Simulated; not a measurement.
# RbCrCl3: one candidate structure, part 2 of 4

Aim: relax RbCrCl3 from this start, tetragonal perovskite type (P4mm, No. 99), and see where it ends.

DFT PBE, scalar-relativistic, plane waves, PAW. Earlier steps stand in the parts before.

### Step 3. A loose first relaxation

File input.yaml:

```yaml
crystal:
  lattice:
    - [5.0009947774, 0.0, 0.0]
    - [0.0, 5.0009947774, 0.0]
    - [0.0, 0.0, 5.0636638849]
  atoms:
    - { symbol: Rb, position: [0.0, 0.0, 0.0] }
    - { symbol: Cr, position: [0.5, 0.5, 0.515], spin: 3.69 }
    - { symbol: Cl, position: [0.5, 0.5, 0.975] }
    - { symbol: Cl, position: [0.0, 0.5, 0.485] }
    - { symbol: Cl, position: [0.5, 0.0, 0.485] }
basis:
  ecutwfc: 420
kpoints:
  mp_grid: { grid: [4, 4, 4] }
hamiltonian:
  xc: pbe
scf:
  occupations: { method: gaussian, width: 0.1 }
  lower_state_search: "off"
output:
  forces: true
  stress: true
  eigenvalues: true
  populations: true
magnetization:
  spin_polarized: true
relax:
  adjacent_minimum: "off"
  f_tol: 0.04
  max_steps: 70
  cell: { stress_tol: 0.4 }
```

Run with:

```sh
> dft run input.yaml --threads 1 --pin off --max-ram 2560MiB --backend cpu --events-out ev --progress --plain --runs-dir out
```

The program printed:

```text
Warning: RAYON_NUM_THREADS=1 ignored (pool sized by the plan → 1); use --threads N
Engine: dft, x86_64-unknown-linux-gnu
Pseudopotentials: kind: paw
Pseudopotential: Rb, paw, valence charge 9, recommended cutoff 420 eV (normal), Rb.paw
Pseudopotential: Cr, paw, valence charge 14, recommended cutoff 420 eV (normal), Cr.paw
Pseudopotential: Cl, paw, valence charge 7, recommended cutoff 420 eV (normal), Cl.paw
Functional definition: PBE
  parameter kappa = 0.804
  parameter beta = 0.06672455060314922
  exchange = pbe_x(kappa = kappa, mu = beta*pi^2/3)
  correlation = pbe_c(beta = beta)
Crystal: 5 atoms, lattice volume = 126.642 Å³
Basis set: ecut = 420 eV, 2517 PW (Γ), exchange–correlation on 72×72×72 points (8 copies of the dense FFT grid, shifted against one another)
Bands: 29, of which v1, the nominal top of the filled ones, is band 22 counted from 1 (21 counted from 0)
Symmetry: 8 space group operations
Space group: P4mm (ITA 99), of the structure as read, at distance tolerance 5.0e-5 Å
Magnetic group: BNS 99.163 (UNI 823), of the structure as read, at distance tolerance 5.0e-5 Å
k-points: 18 of 64 (time reversal used)
Non-local potential: Rb, projectors of the file, l = 0: 3, l = 1: 2, l = 2: 2
Non-local potential: Cr, projectors of the file, l = 0: 3, l = 1: 2, l = 2: 3, l = 3: 1
Non-local potential: Cl, projectors of the file, l = 0: 2, l = 1: 2, l = 2: 2
PAW form: soft (Blöchl's): semilocal exchange-correlation on the pseudo side does not see the compensation charge
PAW one-centre angular grid: Rb, 110 points (default); XC on 64 Gauss nodes
PAW one-centre angular grid: Cr, 590 points (default); XC on 64 Gauss nodes
PAW one-centre angular grid: Cl, 110 points (default); XC on 64 Gauss nodes
Initial density: superposition of atomic densities (chi_scale 0.1, normalization cell, long waves kept (reshape's long-wave potential 0.00 eV rms))
Starting moments: Σ|m| = 3.69 μB on 1 of 5 sites
Initial wavefunctions: pseudopotential atomic-orbital guess
Functional: x = pbe(κ = 0.804, μ = 0.2195149727645171), c = pbe(β = 0.06672455060314922)
SCF iter   1: F=—  HF=-9891.745154 eV  |F-HF|=—  |Δ(HF+E_count)|=         —  Δρ=4.89e-2 (↑4.89e-2 ↓1.82e-2)  dr2=5.04e0  dr2_m=6.90e-1  M=4.000 μB ∫|m|=4.172 μB  β_m=0.30  ethr=3.10e-3  ⟨swp⟩=7.8  Hψ=4829  notcnv=0
preconditioner: auto → Kerker (q_TF=auto, 2.288 Å⁻¹)  [metal: Δε(μ)=0.057 eV  Ē_g=10.357 eV  σ=0.100 eV  W_gap=0.31  n_scr=26 (ndim 8)  ℏωp=19.2 eV  f_vac=0.001  D(μ)=3.06/eV (n_scr^D=18)]
spin=Collinear: Kerker preconditioning applied to the charge; magnetization (m = ρ↑ − ρ↓) channel mixes plain (no charge-response kernel on spin).
SCF iter   2: F=—  HF=-9890.925970 eV  |F-HF|=—  |Δ(HF+E_count)|=   8.19e-1  Δρ=2.17e-2 (↑2.17e-2 ↓1.46e-2)  dr2=1.42e0  dr2_m=2.18e-1  M=4.000 μB ∫|m|=4.135 μB  β_m=0.30  ethr=3.10e-3  ⟨swp⟩=3.3  Hψ=2265  notcnv=0  defer=78
Mixer restart at iter 2: flushing history
spin-set hold released at iteration 2 (the charge has settled, or the pull on large starting moments outlasts its swing): the magnetisation degrees of freedom join the quasi-Newton model from the next iteration; the mixer history was flushed
SCF iter   3: F=—  HF=-9890.750594 eV  |F-HF|=—  |Δ(HF+E_count)|=   1.75e-1  Δρ=1.37e-2 (↑1.37e-2 ↓1.12e-2)  dr2=8.25e-1  dr2_m=9.47e-2  M=4.000 μB ∫|m|=4.132 μB  β_m=0.63  ethr=3.10e-3  ⟨swp⟩=1.8  Hψ=1225  notcnv=0  defer=77
SCF iter   4: F=—  HF=-9890.510367 eV  |F-HF|=—  |Δ(HF+E_count)|=   2.40e-1  Δρ=4.93e-3 (↑4.93e-3 ↓3.01e-3)  dr2=1.64e-1  dr2_m=4.83e-3  M=4.000 μB ∫|m|=4.149 μB  β_m=0.68  ethr=1.88e-3  ⟨swp⟩=2.8  Hψ=1985  notcnv=0  defer=78
SCF iter   5: F=—  HF=-9890.455223 eV  |F-HF|=—  |Δ(HF+E_count)|=   5.51e-2  Δρ=3.10e-3 (↑3.10e-3 ↓1.94e-3)  dr2=6.37e-2  dr2_m=1.74e-3  M=4.000 μB ∫|m|=4.144 μB  β_m=0.80  ethr=3.73e-4  ⟨swp⟩=2.5  Hψ=1810  notcnv=0  defer=78
SCF iter   6: F=—  HF=-9890.436878 eV  |F-HF|=—  |Δ(HF+E_count)|=   1.83e-2  Δρ=9.97e-4 (↑9.97e-4 ↓7.52e-4)  dr2=8.52e-3  dr2_m=5.58e-5  M=4.000 μB ∫|m|=4.151 μB  β_m=0.90  ethr=1.45e-4  ⟨swp⟩=2.5  Hψ=1642  notcnv=0  defer=79
SCF iter   7: F=—  HF=-9890.435064 eV  |F-HF|=—  |Δ(HF+E_count)|=   1.81e-3  Δρ=2.56e-4 (↑2.53e-4 ↓2.56e-4)  dr2=5.81e-4  dr2_m=6.69e-6  M=4.000 μB ∫|m|=4.151 μB  β_m=0.95  ethr=1.94e-5  ⟨swp⟩=2.1  Hψ=1492  notcnv=0  defer=79
SCF iter   8: F=—  HF=-9890.435296 eV  |F-HF|=—  |Δ(HF+E_count)|=   2.32e-4  Δρ=1.54e-4 (↑1.54e-4 ↓8.87e-5)  dr2=1.21e-4  dr2_m=2.70e-6  M=4.000 μB ∫|m|=4.151 μB  β_m=0.97  ethr=1.32e-6  ⟨swp⟩=2.4  Hψ=1638  notcnv=0  defer=78
SCF iter   9: F=—  HF=-9890.435344 eV  |F-HF|=—  |Δ(HF+E_count)|=   4.83e-5  Δρ=5.71e-5 (↑5.71e-5 ↓2.70e-5)  dr2=8.25e-6  dr2_m=8.07e-7  M=4.000 μB ∫|m|=4.151 μB  β_m=0.99  ethr=2.75e-7  ⟨swp⟩=2.2  Hψ=1540  notcnv=0  defer=78
SCF iter  10: F=—  HF=-9890.435747 eV  |F-HF|=—  |Δ(HF+E_count)|=   4.03e-4  Δρ=2.33e-5 (↑2.33e-5 ↓1.27e-5)  dr2=1.15e-6  dr2_m=9.92e-8  M=4.000 μB ∫|m|=4.151 μB  β_m=0.99  ethr=1.87e-8  ⟨swp⟩=2.0  Hψ=1781  notcnv=0  defer=78
SCF iter  11: F=—  HF=-9890.435749 eV  |F-HF|=—  |Δ(HF+E_count)|=   1.79e-6  Δρ=6.93e-6 (↑6.93e-6 ↓4.21e-6)  dr2=1.53e-7  dr2_m=7.72e-9  M=4.000 μB ∫|m|=4.151 μB  β_m=1.00  ethr=2.61e-9  ⟨swp⟩=2.0  Hψ=1618  notcnv=0  defer=78
iter 12 did not close the SCF: its close was put off until two iterations running show no level that it waits for move by more than its bar (scf_convergence_deferred on its scf_iter line)
SCF iter  12: F=-9890.435749 eV  HF=-9890.435749 eV  |F-HF|=1.36e-8  |Δ(HF+E_count)|=   3.19e-7  Δρ=2.71e-6 (↑2.71e-6 ↓1.44e-6)  dr2=1.54e-8  dr2_m=1.52e-9  M=4.000 μB ∫|m|=4.151 μB  β_m=1.00  ethr=2.27e-10  ⟨swp⟩=10.6  Hψ=5026  notcnv=0
iter 13 did not close the SCF: its close was put off until two iterations running show no level that it waits for move by more than its bar (scf_convergence_deferred on its scf_iter line)
SCF iter  13: F=-9890.435749 eV  HF=-9890.435749 eV  |F-HF|=2.15e-10  |Δ(HF+E_count)|=   1.90e-8  Δρ=5.43e-7 (↑5.43e-7 ↓3.41e-7)  dr2=1.81e-9  dr2_m=5.50e-11  M=4.000 μB ∫|m|=4.151 μB  β_m=1.00  ethr=3.49e-11  ⟨swp⟩=2.0  Hψ=2875  notcnv=0
SCF iter  14: F=-9890.435749 eV  HF=-9890.435749 eV  |F-HF|=1.82e-11  |Δ(HF+E_count)|=  6.77e-10  Δρ=1.59e-7 (↑1.59e-7 ↓1.49e-7)  dr2=4.21e-10  dr2_m=1.19e-12  M=4.000 μB ∫|m|=4.151 μB  ethr=4.11e-12  ⟨swp⟩=1.1  Hψ=2746  notcnv=0
SCF 1 converged in 14 iterations: F = -9890.435749 eV  dr2 = 4.21e-10
relax step   1: F+E_penalty+E_count = -9890.43574930 eV  Δ(F+E_penalty+E_count) = +0.000e0 eV  max|allowed force component| = 7.632e-1 eV/Å  Δτ_max = 0.0000 Å  P = +0.443 GPa  Ω = 126.642 Å³  (14 SCF iters, dr2 threshold 1.00e-7 eV, accepted)
Crystal: 5 atoms, lattice volume = 126.389 Å³
Initial density: handed on by an earlier stage of this run
Starting moments: Σ|m| = 3.69 μB on 1 of 5 sites; this step starts from the density that it was given
Initial wavefunctions: those handed on with the density
iter 1 solved again at ethr=5.26e-6 eV; its pass at ethr=3.10e-3 eV (dr2=2.31e-3 eV) is discarded
SCF iter   1: F=—  HF=-9890.469079 eV  |F-HF|=—  |Δ(HF+E_count)|=         —  Δρ=1.03e-3 (↑1.03e-3 ↓8.98e-4)  dr2=2.59e-3  dr2_m=4.67e-4  M=4.000 μB ∫|m|=4.152 μB  β_m=0.30  ethr=5.26e-6  ⟨swp⟩=2.7  Hψ=5221  notcnv=0
preconditioner: auto → Kerker (q_TF=auto, 2.288 Å⁻¹)  [metal: Δε(μ)=0.016 eV  Ē_g=10.965 eV  σ=0.100 eV  W_gap=0.09  n_scr=26 (ndim 8)  ℏωp=19.3 eV  f_vac=0.031  D(μ)=3.28/eV (n_scr^D=18)]
spin=Collinear: Kerker preconditioning applied to the charge; magnetization (m = ρ↑ − ρ↓) channel mixes plain (no charge-response kernel on spin).
SCF iter   2: F=—  HF=-9890.469058 eV  |F-HF|=—  |Δ(HF+E_count)|=   2.09e-5  Δρ=7.52e-4 (↑7.52e-4 ↓6.46e-4)  dr2=1.44e-3  dr2_m=2.46e-4  M=4.000 μB ∫|m|=4.152 μB  β_m=0.65  ethr=5.26e-6  ⟨swp⟩=1.0  Hψ=1044  notcnv=0
SCF iter   3: F=—  HF=-9890.469006 eV  |F-HF|=—  |Δ(HF+E_count)|=   5.18e-5  Δρ=1.52e-4 (↑1.52e-4 ↓1.05e-4)  dr2=1.13e-4  dr2_m=3.64e-6  M=4.000 μB ∫|m|=4.152 μB  β_m=0.63  ethr=3.28e-6  ⟨swp⟩=2.3  Hψ=1694  notcnv=0
SCF iter   4: F=—  HF=-9890.468970 eV  |F-HF|=—  |Δ(HF+E_count)|=   3.59e-5  Δρ=6.54e-5 (↑6.48e-5 ↓6.54e-5)  dr2=3.07e-5  dr2_m=1.12e-6  M=4.000 μB ∫|m|=4.153 μB  β_m=0.79  ethr=2.56e-7  ⟨swp⟩=2.1  Hψ=1469  notcnv=0
SCF iter   5: F=—  HF=-9890.468971 eV  |F-HF|=—  |Δ(HF+E_count)|=   1.24e-6  Δρ=2.76e-5 (↑2.76e-5 ↓2.27e-5)  dr2=4.89e-6  dr2_m=1.44e-7  M=4.000 μB ∫|m|=4.153 μB  β_m=0.90  ethr=6.97e-8  ⟨swp⟩=2.4  Hψ=1699  notcnv=0
SCF iter   6: F=—  HF=-9890.468973 eV  |F-HF|=—  |Δ(HF+E_count)|=   1.44e-6  Δρ=8.35e-6 (↑7.43e-6 ↓8.35e-6)  dr2=8.74e-7  dr2_m=9.24e-9  M=4.000 μB ∫|m|=4.153 μB  β_m=0.95  ethr=1.11e-8  ⟨swp⟩=2.5  Hψ=1535  notcnv=0
SCF iter   7: F=-9890.468973 eV  HF=-9890.468973 eV  |F-HF|=2.58e-8  |Δ(HF+E_count)|=   2.36e-7  Δρ=2.64e-6 (↑2.64e-6 ↓2.45e-6)  dr2=7.80e-8  dr2_m=5.47e-10  M=4.000 μB ∫|m|=4.153 μB  ethr=1.14e-9  ⟨swp⟩=6.0  Hψ=3813  notcnv=0
SCF 2 converged in 7 iterations: F = -9890.468973 eV  dr2 = 7.80e-8
relax step   2: F+E_penalty+E_count = -9890.46897283 eV  Δ(F+E_penalty+E_count) = -3.322e-2 eV  max|allowed force component| = 5.264e-1 eV/Å  Δτ_max = 0.0470 Å  P = +0.223 GPa  Ω = 126.389 Å³  energy of the carried Pulay correction = +1.465e-5 eV  (7 SCF iters, dr2 threshold 5.00e-7 eV, accepted)
Crystal: 5 atoms, lattice volume = 125.887 Å³
iter 1 solved again at ethr=6.17e-5 eV; its pass at ethr=3.10e-3 eV (dr2=2.71e-2 eV) is discarded
SCF iter   1: F=—  HF=-9890.497041 eV  |F-HF|=—  |Δ(HF+E_count)|=         —  Δρ=4.31e-3 (↑4.31e-3 ↓3.93e-3)  dr2=2.74e-2  dr2_m=1.27e-2  M=4.000 μB ∫|m|=4.152 μB  β_m=0.30  ethr=6.17e-5  ⟨swp⟩=1.2  Hψ=5253  notcnv=0
preconditioner: auto → Kerker (q_TF=auto, 2.290 Å⁻¹)  [metal: Δε(μ)=0.030 eV  Ē_g=10.968 eV  σ=0.100 eV  W_gap=0.17  n_scr=26 (ndim 8)  ℏωp=19.3 eV  f_vac=0.031  D(μ)=3.31/eV (n_scr^D=26)]
spin=Collinear: Kerker preconditioning applied to the charge; magnetization (m = ρ↑ − ρ↓) channel mixes plain (no charge-response kernel on spin).
SCF iter   2: F=—  HF=-9890.499843 eV  |F-HF|=—  |Δ(HF+E_count)|=   2.80e-3  Δρ=3.11e-3 (↑3.11e-3 ↓2.70e-3)  dr2=1.48e-2  dr2_m=6.31e-3  M=4.000 μB ∫|m|=4.152 μB  β_m=0.65  ethr=6.17e-5  ⟨swp⟩=1.0  Hψ=1044  notcnv=0
SCF iter   3: F=—  HF=-9890.502430 eV  |F-HF|=—  |Δ(HF+E_count)|=   2.59e-3  Δρ=2.28e-4 (↑2.28e-4 ↓2.20e-4)  dr2=2.96e-4  dr2_m=7.40e-6  M=4.000 μB ∫|m|=4.152 μB  β_m=0.79  ethr=3.37e-5  ⟨swp⟩=2.0  Hψ=1960  notcnv=0
SCF iter   4: F=—  HF=-9890.502430 eV  |F-HF|=—  |Δ(HF+E_count)|=   9.34e-7  Δρ=1.81e-4 (↑1.81e-4 ↓9.55e-5)  dr2=9.44e-5  dr2_m=6.15e-6  M=4.000 μB ∫|m|=4.151 μB  β_m=0.72  ethr=6.74e-7  ⟨swp⟩=2.1  Hψ=1678  notcnv=0
SCF iter   5: F=—  HF=-9890.502416 eV  |F-HF|=—  |Δ(HF+E_count)|=   1.31e-5  Δρ=5.84e-5 (↑5.84e-5 ↓4.31e-5)  dr2=1.56e-5  dr2_m=8.18e-7  M=4.000 μB ∫|m|=4.152 μB  β_m=0.81  ethr=2.15e-7  ⟨swp⟩=2.0  Hψ=1533  notcnv=0
SCF iter   6: F=—  HF=-9890.502418 eV  |F-HF|=—  |Δ(HF+E_count)|=   2.12e-6  Δρ=1.60e-5 (↑1.60e-5 ↓1.37e-5)  dr2=2.32e-6  dr2_m=2.42e-8  M=4.000 μB ∫|m|=4.152 μB  β_m=0.90  ethr=3.55e-8  ⟨swp⟩=2.2  Hψ=1557  notcnv=0
SCF iter   7: F=-9890.502419 eV  HF=-9890.502419 eV  |F-HF|=8.41e-9  |Δ(HF+E_count)|=   6.34e-7  Δρ=7.02e-6 (↑7.02e-6 ↓5.53e-6)  dr2=4.14e-7  dr2_m=7.63e-9  M=4.000 μB ∫|m|=4.152 μB  ethr=1.14e-9  ⟨swp⟩=6.1  Hψ=4249  notcnv=0
SCF 3 converged in 7 iterations: F = -9890.502419 eV  dr2 = 4.14e-7
relax step   3: F+E_penalty+E_count = -9890.50241911 eV  Δ(F+E_penalty+E_count) = -3.345e-2 eV  max|allowed force component| = 1.251e-1 eV/Å  Δτ_max = 0.0718 Å  P = +0.134 GPa  Ω = 125.887 Å³  energy of the carried Pulay correction = +4.382e-5 eV  (7 SCF iters, dr2 threshold 5.00e-7 eV, accepted)
[... 12 lines left out ...]
relax step   4: F+E_penalty+E_count = -9890.50518147 eV  Δ(F+E_penalty+E_count) = -2.762e-3 eV  max|allowed force component| = 2.638e-2 eV/Å  Δτ_max = 0.0353 Å  P = +0.018 GPa  Ω = 126.262 Å³  energy of the carried Pulay correction = +2.202e-5 eV  (7 SCF iters, dr2 threshold 5.00e-7 eV, accepted)
Initial wavefunctions: pseudopotential atomic-orbital guess (no wavefunctions were taken with the density)
iter 1 solved again at ethr=2.54e-7 eV; its pass at ethr=3.10e-3 eV (dr2=1.12e-4 eV) is discarded
SCF iter   1: F=—  HF=-9890.504922 eV  |F-HF|=—  |Δ(HF+E_count)|=         —  Δρ=5.11e-5 (↑5.11e-5 ↓2.19e-5)  dr2=2.14e-7  dr2_m=2.61e-7  M=4.000 μB ∫|m|=4.153 μB  β_m=0.30  ethr=2.54e-7  ⟨swp⟩=3.4  Hψ=7551  notcnv=0
spin=Collinear: Kerker preconditioning applied to the charge; magnetization (m = ρ↑ − ρ↓) channel mixes plain (no charge-response kernel on spin).
SCF iter   2: F=—  HF=-9890.505046 eV  |F-HF|=—  |Δ(HF+E_count)|=   1.24e-4  Δρ=3.59e-5 (↑3.59e-5 ↓1.55e-5)  dr2=1.26e-7  dr2_m=1.28e-7  M=4.000 μB ∫|m|=4.153 μB  β_m=0.65  ethr=4.87e-10  ⟨swp⟩=2.8  Hψ=2060  notcnv=0
SCF iter   3: F=—  HF=-9890.505168 eV  |F-HF|=—  |Δ(HF+E_count)|=   1.22e-4  Δρ=1.21e-6 (↑1.21e-6 ↓1.11e-6)  dr2=1.64e-8  dr2_m=9.26e-11  M=4.000 μB ∫|m|=4.153 μB  β_m=0.80  ethr=2.86e-10  ⟨swp⟩=2.0  Hψ=1659  notcnv=0
SCF iter   4: F=—  HF=-9890.505168 eV  |F-HF|=—  |Δ(HF+E_count)|=   2.35e-9  Δρ=7.90e-7 (↑7.90e-7 ↓6.13e-7)  dr2=6.85e-9  dr2_m=4.17e-11  M=4.000 μB ∫|m|=4.153 μB  β_m=0.90  ethr=3.72e-11  ⟨swp⟩=2.1  Hψ=1433  notcnv=0
SCF iter   5: F=-9890.505168 eV  HF=-9890.505168 eV  |F-HF|=1.63e-9  |Δ(HF+E_count)|=   1.35e-8  Δρ=1.00e-6 (↑1.00e-6 ↓4.69e-7)  dr2=2.35e-9  dr2_m=1.36e-10  M=4.000 μB ∫|m|=4.153 μB  ethr=7.27e-12  ⟨swp⟩=4.9  Hψ=3756  notcnv=0
SCF 5 converged in 5 iterations: F = -9890.505168 eV  dr2 = 2.35e-9
relax step   5: F+E_penalty+E_count = -9890.50516836 eV  Δ(F+E_penalty+E_count) = +1.311e-5 eV  max|allowed force component| = 2.641e-2 eV/Å  Δτ_max = 0.0000 Å  P = +0.018 GPa  Ω = 126.262 Å³  stress off target by 8.36e-2 GPa  SCF on the basis re-selected at this cell (its energy is not comparable with the rows above)  (5 SCF iters)
basis re-selected at this cell: Δ(F+E_penalty+E_count) = +1.311e-5 eV, ΔP = -0.000 GPa vs the last step (what re-selecting the basis moved, of the pressure what is left beyond the Pulay correction that the steps carried, after the strain that the cell walked since its last selection, with what the two solves' SCF thresholds leave and, on support functions, any second-order correction that the steps lacked; it is no measure of the basis error at this ecutwfc). This SCF's stress stands 8.36e-2 GPa from its target on what of the cell is left free (relax.cell.stress_tol is 4.00e-1 GPa) and its largest allowed force component is 2.64e-2 eV/Å (relax.f_tol is 4.00e-2 eV/Å): within both
SCF converged after 5 iterations
Magnetization: 4.0000 μB (24.0000 up, 20.0000 down)
Absolute magnetization: 4.1505 μB (∫|ρ↑−ρ↓|, with the PAW one-centre terms)
Spin contamination: 0.0320 ħ² per cell (⟨S²⟩ above its minimum at these occupations)
Per-site moments (μB) at R_I (Å): [(0.0016700860438764254, 1.461868447556149), (3.487305769310585, 1.031149295820759), (0.008046847362680059, 1.031149295820759), (0.008317022346802476, 1.0359730884378076), (0.008317022346802972, 1.0359730884378076)]
Free energy (F): -9890.505168 eV
Harris-Foulkes:  -9890.505168 eV  (|F-HF|=1.63e-9)
Internal energy: -9890.488625 eV  (E = F + TS)
E sigma→0 (E₀):  -9890.496897 eV
Entropy (-TS):   -0.016543 eV (-3.309 meV/atom)
Fermi energy:    5.955489 eV
--- Per-component energies (eV) ---
  E_band       = -430.976095
  E_kinetic    = 1017.930492
  E_local      = -3574.265959  (includes V_loc(G=0)·N_el)
  E_nonlocal   = 344.314016
  E_hartree    = 1367.077215
  E_xc         = -590.113369
  E_vxc        = -678.985426  (∫ρ·V_xc dr)
  E_paw        = -5796.158512  (= ΣΔE_a)
  E_vpaw       = -274.126475  (= ΣTr[D̂ρ^β])
  E_aug_tail   = 0.000624  (compensation charges beyond the density's cutoff)
  E_ewald      = -2659.273132
  E_smearing   = -0.016543  (= −TS)
  E_closure    = -0.000000  (closes the sum)
  Σ components = -9890.505168   (vs F -9890.505168, Δ=0.00e0)
--- Forces (eV/Å), atoms counted from 1 ---
  atom   1  Rb    -0.00000000     0.00000000    -0.00340264
  atom   2  Cr    -0.00000000     0.00000000    -0.00291763
  atom   3  Cl     0.00000000     0.00000000     0.02641517
  atom   4  Cl    -0.00000000     0.00000000    -0.01004583
  atom   5  Cl    -0.00000000     0.00000000    -0.01004583
  max |Σ_I F_I| component: 3.22e-6 eV/Å
--- Stress (GPa, compression-positive) ---
       -0.014514       0.000000       0.000000
        0.000000      -0.014514       0.000000
        0.000000       0.000000       0.083589
  P = ⅓ Tr σ = 0.0182 GPa (0.182 kbar)
--- Band table (eV; the first three rows and the last of 36) ---
  k-point 0 ↑: bands = ["-67.1091", "-38.5000", "-38.4914", "-38.4914", "-20.8859", "-10.3557", "-9.6117", "-9.5986", "-5.0011", "-5.0011", "-4.9995", "0.5847", "0.5947", "0.5947", "2.5123", "2.5123", "2.5208", "2.8793", "2.8819", "2.8819", "4.1243", "4.1243", "4.1369", "4.8910", "4.8925", "8.0294", "9.2144", "10.2206", "10.2319"]
  k-point 1 ↑: bands = ["-67.1091", "-38.5003", "-38.4914", "-38.4914", "-20.8847", "-10.2650", "-9.6863", "-9.5943", "-4.9909", "-4.9909", "-4.9716", "0.3584", "0.6761", "0.6761", "2.1884", "2.1884", "2.1914", "2.3986", "2.7369", "2.7369", "4.1444", "4.5364", "4.5364", "4.8922", "5.4138", "9.0891", "9.9374", "10.7390", "10.8793"]
  k-point 2 ↑: bands = ["-67.1091", "-38.5005", "-38.4914", "-38.4914", "-20.8836", "-10.1404", "-9.7942", "-9.5901", "-4.9805", "-4.9805", "-4.9448", "0.1543", "0.7880", "0.7880", "1.7246", "1.8578", "1.8578", "2.2841", "2.6738", "2.6738", "4.1518", "4.8451", "4.8451", "4.8934", "5.6669", "10.8493", "10.9553", "11.5807", "11.7218"]
  k-point 17 ↓: bands = ["-63.3189", "-34.7766", "-34.7523", "-34.7523", "-20.8792", "-9.7582", "-9.7349", "-9.7349", "-5.0662", "-5.0649", "-5.0649", "-0.7763", "1.2365", "1.2365", "1.2576", "1.3699", "1.3968", "3.2834", "3.2862", "3.2862", "8.5604", "8.5604", "8.5630", "9.7022", "9.7054", "10.4762", "10.6523", "10.6523", "10.6572"]
--- Relaxed structure (4 steps of the walk, 4 accepted, 1 SCFs on fresh bases) ---
  F+E_penalty+E_count = -9890.50516836 eV   max|allowed force component| = 2.641e-2 eV/Å   (the final SCF, on the basis selected at the relaxed cell)
  cell:  # Å, volume = 126.2620 Å³
    - [5.0228857624848775, 0.0, 2.2248239536005534e-32]
    - [0.0, 5.0228857624848775, 0.0]
    - [2.2527039530252394e-32, 0.0, 5.0045628744033905]
  atoms:
    - { symbol: Rb, position: [-2.4165612920941628e-34, 0.0, -0.007124904147831519] }
    - { symbol: Cr, position: [0.49999999999999994, 0.49999999999999994, 0.49131369590742685] }
    - { symbol: Cl, position: [0.49999999999999994, 0.49999999999999994, 0.9908090427321762] }
    - { symbol: Cl, position: [2.7463111895213516e-34, 0.49999999999999994, 0.49250108275411425] }
    - { symbol: Cl, position: [0.49999999999999994, 0.0, 0.49250108275411425] }
--- Löwdin populations: 5 sites ---
  site symbol       q [e]    m [muB]
     0     Rb      8.2430     0.0118
     1     Cr     13.1090     3.8614
     2     Cl      7.4852     0.0181
     3     Cl      7.4897     0.0184
     4     Cl      7.4897     0.0184
  spilling = 0.004167 (of n_electrons = 44.000000)
```

Wall time 61 s (1 thread of Oxide Virtual Turin-like (Zen 5), shared host); peak memory 0.47 GiB.

The steps of the relaxation:

```csv
step,E - E(step 1) (eV/cell),largest force component (eV/Å),pressure (GPa),volume (Å³)
1,0.0000,0.7632,0.44,126.64
2,-0.0332,0.5264,0.22,126.39
3,-0.0667,0.1251,0.13,125.89
4,-0.0694,0.0264,0.02,126.26
5,-0.0694,0.0264,0.02,126.26
```

Step 1 is the start. Step 5 repeats the geometry before it on a plane-wave basis chosen anew for that cell, so its energy need not be comparable with the rows above.

|  | before | after | change |
| --- | --- | --- | --- |
| a (Å) | 5.001 | 5.023 | +0.4 % |
| b (Å) | 5.001 | 5.023 | +0.4 % |
| c (Å) | 5.064 | 5.005 | -1.2 % |
| volume (Å³/atom) | 25.33 | 25.25 | -0.3 % |
| shortest distance (Å) | 2.329 | 2.500 | +7.3 % |
| space group (0.01 Å) | P4mm | P4mm | same |

Forces and stress were held to the start's 8 operations: a distortion of lower symmetry was not tested.

Site by site:

```
atom  moment in the atom's sphere (μB)  Löwdin electrons
 Rb1                              0.00              8.24
 Cr2                              3.49             13.11
 Cl3                              0.01              7.49
 Cl4                              0.01              7.49
 Cl5                              0.01              7.49
```

The Löwdin counts miss 0.18 of the 44 electrons, which the atomic orbitals do not span, so they are no charges.

[end of part 2 of 4]
